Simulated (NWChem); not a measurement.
**the pair CO···BH2ClO, step by step**

Wanted: a single-point energy (singlet CH2BClO2, PBE-D3(BJ)/6-31G*), then the energy (singlet CO, PBE-D3(BJ)/6-31G*), then the energy (singlet BH2ClO, PBE-D3(BJ)/6-31G*), then the energy (singlet CO, PBE-D3(BJ)/6-31G*), then the energy (singlet BH2ClO, PBE-D3(BJ)/6-31G*) of CH2BClO2 and its partners. 

Program for the calculation: NWChem 7.3.0.

**1. The structure to begin with**

The species is CH2BClO2 (7 atoms), meant as a singlet with charge 0. The two molecules were placed rigidly side by side, at 0.9 times their contact distance; the pair isn't optimised.

Bond lengths: C1–O2 1.123 Å, O3–B4 1.340 Å, B4–Cl5 1.766 Å, O3–H6 0.963 Å, B4–H7 1.189 Å. Angles: O3–B4–Cl5 121.0°, O3–B4–H7 119.8°, Cl5–B4–H7 119.2°, B4–O3–H6 113.9°.

**2. The energy at PBE-D3(BJ)/6-31G(d) (spherical functions) (run 1)**

The input, ch2bclo2.nw:

```
start ch2bclo2
title "CH2BClO2"
memory total 2200 mb

geometry units angstroms noautosym nocenter noautoz
  C        0.479900      -0.155100       0.247200
  O       -0.479900       0.155100      -0.247200
  O        1.517090       2.330590       3.400010
  B        2.092120       3.000890       2.392580
  Cl       2.471410       2.199660       0.864970
  H        1.343030       1.404360       3.202710
  H        2.353670       4.153200       2.522780
end

basis "ao basis" spherical bse
  * library 6-31G*
end

dft
  xc xpbe96 cpbe96
  disp vdw 4
  grid fine
  convergence energy 1e-08
  maxiter 100
  mulliken
  noprint "final vectors analysis"
end

task dft energy
```

Command:

```
$ nwchem ch2bclo2.nw > ch2bclo2.out
```

What it wrote:

```text
[...]
          Wavefunction type:  closed shell.
          No. of atoms     :     7
          No. of electrons :    46
[...]
          Charge           :     0
          Spin multiplicity:     1
[...]
          AO basis - number of functions:    78
[...]
              XC Information
              --------------
          PerdewBurkeErnzerhof Exchange Functional  1.000
            Perdew 1991 LDA Correlation Functional  1.000 local
           PerdewBurkeErnz. Correlation Functional  1.000 non-local
[...]
 d= 0,ls=0.0,diis     1   -674.2777617981 -8.43D+02  2.11D-02  1.07D+00     1.1
[...]
 d= 0,ls=0.0,diis    12   -674.4054710138 -5.18D-10  2.55D-07  6.65D-10     9.0
         Total DFT energy =     -674.405471013844
      One electron energy =    -1262.736775866338
           Coulomb energy =      474.826106153376
    Exchange-Corr. energy =      -55.166167866092
 Nuclear repulsion energy =      168.675649997959
    Dispersion correction =       -0.004283432750
[...]
      Total Density - Mulliken Population Analysis
     ---------------------------------------------
    Atom       Charge   Shell Charges
 -----------   ------   -------------------------------------------------------
    1 C    6     5.89   2.00  0.79  1.60  1.01  0.43  0.07
    2 O    8     8.11   2.00  0.95  2.85  0.86  1.42  0.03
    3 O    8     8.45   2.00  0.91  2.94  0.89  1.69  0.02
    4 B    5     4.84   2.00  0.57  1.44  0.35  0.38  0.10
    5 Cl  17    17.15   2.00  2.00  5.97  1.41  3.64  0.54  1.57  0.02
    6 H    1     0.58   0.47  0.11
    7 H    1     0.98   0.52  0.46
[...]
```

Run time: 9.9 s. Hardware: 1 thread of AMD EPYC 9R14 (Zen 4), shared host; peak memory 0.12 GiB.

**3. CO: the energy at PBE-D3(BJ)/6-31G(d) (spherical functions) (run 2)**

The input, co.nw:

```
start co
title "CO"
memory stack 880 mb heap 220 mb global 1100 mb

geometry units bohr noautosym nocenter noautoz
   C      0.90687957    -0.29309652     0.46714030
   O     -0.90687957     0.29309652    -0.46714030
end

basis spherical bse
   * library 6-31G*
end

dft
   xc xpbe96 cpbe96
   disp vdw 4
   grid fine
   convergence energy 1e-08
   maxiter 100
   mulliken
   print low
end

task dft energy
```

Command:

```
$ nwchem co.nw > co.out
```

What it wrote:

```text
[...]
 d= 0,ls=0.0,diis     1   -113.1245957960 -1.36D+02  3.98D-02  4.63D-01     0.1
[...]
 d= 0,ls=0.0,diis     7   -113.1796557450 -3.08D-09  1.02D-06  3.32D-09     0.5
         Total DFT energy =     -113.179655745025
      One electron energy =     -198.532488590823
           Coulomb energy =       76.522890567220
    Exchange-Corr. energy =      -13.781430063968
 Nuclear repulsion energy =       22.611783245025
    Dispersion correction =       -0.000410902479
[...]
      Total Density - Mulliken Population Analysis
     ---------------------------------------------
    Atom       Charge   Shell Charges
 -----------   ------   -------------------------------------------------------
    1 C    6     5.89   2.00  0.79  1.59  1.01  0.42  0.07
    2 O    8     8.11   2.00  0.95  2.85  0.86  1.42  0.03
[...]
```

Wall time 1.1 s (1 thread of AMD EPYC 9R14 (Zen 4), shared host); peak memory 0.11 GiB.

**4. BH2ClO: a single-point energy at PBE-D3(BJ)/6-31G(d) (spherical functions) (run 3)**

The input, m1.nw:

```
echo
start m1
title "BClH2O"
memory total 2200 mb
charge 0

geometry units bohr noautosym nocenter noautoz
O      2.86688461     4.40417681     6.42508772
B      3.95353382     5.67086023     4.52132093
Cl     4.67028804     4.15675497     1.63455641
H      2.53795888     2.65385578     6.05224476
H      4.44779169     7.84841054     4.76736327
end

basis spherical bse
* library 6-31G*
end

dft
xc xpbe96 cpbe96
disp vdw 4
grid fine
convergence energy 1e-08
iterations 100
mulliken
noprint "final vectors analysis"
end

task dft energy
```

Command:

```
$ nwchem m1.nw > m1.out
```

What it wrote:

```text
[...]
          Wavefunction type:  closed shell.
          No. of atoms     :     5
          No. of electrons :    32
[...]
          Charge           :     0
          Spin multiplicity:     1
[...]
          AO basis - number of functions:    50
[...]
              XC Information
              --------------
          PerdewBurkeErnzerhof Exchange Functional  1.000
            Perdew 1991 LDA Correlation Functional  1.000 local
           PerdewBurkeErnz. Correlation Functional  1.000 non-local
[...]
 d= 0,ls=0.0,diis     1   -561.1527576217 -6.46D+02  2.41D-02  6.03D-01     0.6
[...]
 d= 0,ls=0.0,diis    10   -561.2247175118 -7.16D-09  8.48D-07  1.40D-09     3.8
         Total DFT energy =     -561.224717511800
      One electron energy =     -941.559173471492
           Coulomb energy =      336.996628679302
    Exchange-Corr. energy =      -41.381251075883
 Nuclear repulsion energy =       84.721629589450
    Dispersion correction =       -0.002551233177
[...]
      Total Density - Mulliken Population Analysis
     ---------------------------------------------
    Atom       Charge   Shell Charges
 -----------   ------   -------------------------------------------------------
    1 O    8     8.45   2.00  0.91  2.94  0.89  1.69  0.02
    2 B    5     4.84   2.00  0.57  1.44  0.35  0.38  0.10
    3 Cl  17    17.15   2.00  2.00  5.97  1.40  3.64  0.54  1.58  0.02
    4 H    1     0.58   0.47  0.11
    5 H    1     0.98   0.52  0.46
[...]
```

Wall time 4.5 s (1 thread of AMD EPYC 9R14 (Zen 4), shared host); peak memory 0.12 GiB.

**5. CO among ghost functions: a single-point energy at PBE-D3(BJ)/6-31G(d) (spherical functions, with ghost functions) (run 4)**

The input, mymol.nw:

```
start mymol
title "CO"
memory total 2200 mb
geometry units angstrom noautosym nocenter noautoz
C      0.479900    -0.155100     0.247200
O     -0.479900     0.155100    -0.247200
bqO      1.517090     2.330590     3.400010
bqB      2.092120     3.000890     2.392580
bqCl     2.471410     2.199660     0.864970
bqH      1.343030     1.404360     3.202710
bqH      2.353670     4.153200     2.522780
end
basis spherical bse
C library 6-31G*
O library 6-31G*
bqO library O 6-31G*
bqB library B 6-31G*
bqCl library Cl 6-31G*
bqH library H 6-31G*
end
dft
xc xpbe96 cpbe96
mult 1
disp vdw 4
grid fine
convergence energy 1e-08
maxiter 100
mulliken
print low
end
task dft energy
```

Command:

```
$ nwchem mymol.nw > mymol.out
```

What it wrote:

```text
[...]
 d= 0,ls=0.0,diis     1   -113.1251711468 -1.36D+02  1.43D-02  4.66D-01     0.8
[...]
 d= 0,ls=0.0,diis     7   -113.1806243715 -5.51D-09  7.91D-07  7.71D-09     4.6
         Total DFT energy =     -113.180624371529
      One electron energy =     -198.510241447986
           Coulomb energy =       76.496467973356
    Exchange-Corr. energy =      -13.778224925474
 Nuclear repulsion energy =       22.611784931054
    Dispersion correction =       -0.000410902479
[...]
      Total Density - Mulliken Population Analysis
     ---------------------------------------------
    Atom       Charge   Shell Charges
 -----------   ------   -------------------------------------------------------
    1 C    6     5.88   2.00  0.80  1.60  1.01  0.41  0.07
    2 O    8     8.11   2.00  0.95  2.85  0.86  1.42  0.03
    3 X    0    -0.00   0.00  0.00  0.00 -0.00 -0.00 -0.00
    4 X    0     0.00  -0.00 -0.00 -0.00  0.00  0.00 -0.00
    5 X    0     0.01  -0.00 -0.00  0.00 -0.00 -0.00  0.00  0.01  0.00
    6 X    0     0.00  -0.00  0.00
    7 X    0    -0.00  -0.00 -0.00
[...]
```

Wall time 5.4 s (1 thread of AMD EPYC 9R14 (Zen 4), shared host); peak memory 0.12 GiB.

**6. BH2ClO among ghost functions: the energy at PBE-D3(BJ)/6-31G(d) (spherical functions, with ghost functions) (run 5)**

The input, bclh2o.nw:

```
start bclh2o
memory 2200 mb

geometry units bohr noautosym nocenter noautoz
  O   2.86688461  4.40417681  6.42508772
  B   3.95353382  5.67086023  4.52132093
  Cl  4.67028804  4.15675497  1.63455641
  H   2.53795888  2.65385578  6.05224476
  H   4.44779169  7.84841054  4.76736327
  bqC      0.906880    -0.293097     0.467140
  bqO     -0.906880     0.293097    -0.467140
end

basis spherical bse
  O library 6-31G*
  B library 6-31G*
  Cl library 6-31G*
  H library 6-31G*
  bqC library C 6-31G*
  bqO library O 6-31G*
end

dft
  xc xpbe96 cpbe96
  disp vdw 4
  grid fine
  convergence energy 1e-08
  maxiter 100
  mulliken
  print low
end

task dft energy
```

Command:

```
$ nwchem bclh2o.nw > bclh2o.out
```

What it wrote:

```text
[...]
 d= 0,ls=0.0,diis     1   -561.1530548694 -6.46D+02  1.55D-02  6.05D-01     1.0
[...]
 d= 0,ls=0.0,diis    10   -561.2251454835 -7.28D-09  5.47D-07  1.42D-09     7.3
         Total DFT energy =     -561.225145483492
      One electron energy =     -941.540538712415
           Coulomb energy =      336.975745806553
    Exchange-Corr. energy =      -41.379430933901
 Nuclear repulsion energy =       84.721629589450
    Dispersion correction =       -0.002551233177
[...]
      Total Density - Mulliken Population Analysis
     ---------------------------------------------
    Atom       Charge   Shell Charges
 -----------   ------   -------------------------------------------------------
    1 O    8     8.45   2.00  0.91  2.94  0.89  1.69  0.02
    2 B    5     4.84   2.00  0.57  1.44  0.35  0.38  0.10
    3 Cl  17    17.15   2.00  2.00  5.97  1.40  3.64  0.54  1.57  0.02
    4 H    1     0.58   0.47  0.11
    5 H    1     0.98   0.52  0.46
    6 X    0     0.01  -0.00 -0.00 -0.00  0.00  0.00 -0.00
    7 X    0     0.00  -0.00 -0.00 -0.00  0.00  0.00  0.00
[...]
```

It took 8.1 s on 1 thread of AMD EPYC 9R14 (Zen 4), shared host; peak memory 0.12 GiB.

**7. Results**

| quantity | value |
| --- | --- |
| run 1, PBE-D3(BJ)/6-31G*: total energy | -674.40547 Eh |
| run 1, PBE-D3(BJ)/6-31G*: dipole moment | 1.27 D |
| run 1, PBE-D3(BJ)/6-31G*: dispersion energy | -11.25 kJ/mol |
| CO: total energy | -113.17966 Eh |
| CO: dispersion energy | -1.08 kJ/mol |
| BH2ClO: total energy | -561.22472 Eh |
| BH2ClO: dipole moment | 1.42 D |
| BH2ClO: dispersion energy | -6.70 kJ/mol |
| CO among ghost functions: total energy | -113.18062 Eh |
| CO among ghost functions: dispersion energy | -1.08 kJ/mol |
| BH2ClO among ghost functions: total energy | -561.22515 Eh |
| BH2ClO among ghost functions: dispersion energy | -6.70 kJ/mol |
| interaction energy of the rigid parts CO and BH2ClO (parts in their own basis; closest atoms 3.15 Å apart) | -0.030 eV |
| interaction energy of the rigid parts CO and BH2ClO (parts in the whole basis, counterpoise; closest atoms 3.15 Å apart) | 0.008 eV |

In words: The interaction energy of the rigid parts CO and BH2ClO (parts in their own basis; closest atoms 3.15 Å apart) is −0.03 eV (−2.9 kJ/mol). Without counterpoise this holds the superposition error of the basis. The interaction energy of the rigid parts CO and BH2ClO (parts in the whole basis, counterpoise; closest atoms 3.15 Å apart) is 0.01 eV (0.8 kJ/mol). The basis-set superposition error is 3.7 kJ/mol. It is larger than the uncorrected attraction, which is thus an artefact of the basis. Mulliken charges (run 1, PBE-D3(BJ)/6-31G*) run from -0.45 on O3 to +0.42 on H6; they depend strongly on the basis. Mulliken charges (BH2ClO) run from -0.45 on O1 to +0.42 on H4; they depend strongly on the basis.
